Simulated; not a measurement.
# Cl: the cost of one run

Computed with an electronic-structure code (DFT PBE+D3(BJ), scalar-relativistic, plane waves, PAW, unless a step's input says otherwise).

2 further runs of the same task are left out: 2 that didn't finish.

**1. Starting point**

Symmetry: Cmce, No. 64, orthorhombic system. The conventional cell has a = 7.343 Å, b = 4.482 Å, c = 9.653 Å, α = 90.00°, β = 90.00°, γ = 90.00°. Around I (site symmetry m) lie 1 I at 2.82 Å.

As a file:

```
I
1.0
     3.67151   -2.24107    0.00000
     3.67151    2.24107    0.00000
     0.00000    0.00000    9.65349
I
4
Direct
  0.82892 0.17108 0.12240
  0.67108 0.32892 0.62240
  0.17108 0.82892 0.87760
  0.32892 0.67108 0.37760
```

It is the result of an earlier relaxation at this level (volume 39.71 Å³/atom; gap on the mesh: 0.84 eV).

**2. The substitution I → Cl**

The start of Cl: fractional positions of relaxed I, cell scaled by 0.815, a guess from tabulated radii.

**3. A first look at the start (Cl)**

Input file input.yaml:

```yaml
crystal:
  lattice:
    - [2.9923510295, -1.82651432, 0.0]
    - [2.9923510295, 1.82651432, 0.0]
    - [0.0, 0.0, 7.8677782733]
  atoms:
    - { symbol: Cl, position: [0.8289227812, 0.1710772188, 0.1224043963] }
    - { symbol: Cl, position: [0.6710772188, 0.3289227812, 0.6224043963] }
    - { symbol: Cl, position: [0.1710772188, 0.8289227812, 0.8775956037] }
    - { symbol: Cl, position: [0.3289227812, 0.6710772188, 0.3775956037] }
basis:
  ecutwfc: 420
kpoints:
  mp_grid: { grid: [6, 6, 2] }
hamiltonian:
  xc: pbe
  dispersion: d3bj
scf:
  occupations: { method: gaussian, width: 0.1 }
output:
  forces: true
  stress: true
  eigenvalues: true
```

Started as:

```console
$ dft run input.yaml --threads 1 --pin off --max-ram 2560MiB --backend cpu --events-out ev --progress --plain --runs-dir out
```

What time and memory should one allow on 1 thread of Intel Xeon Platinum 8259CL at 2.50GHz (Skylake/Cascade Lake), shared host?

About 3 s, with a peak of 0.35 GiB.
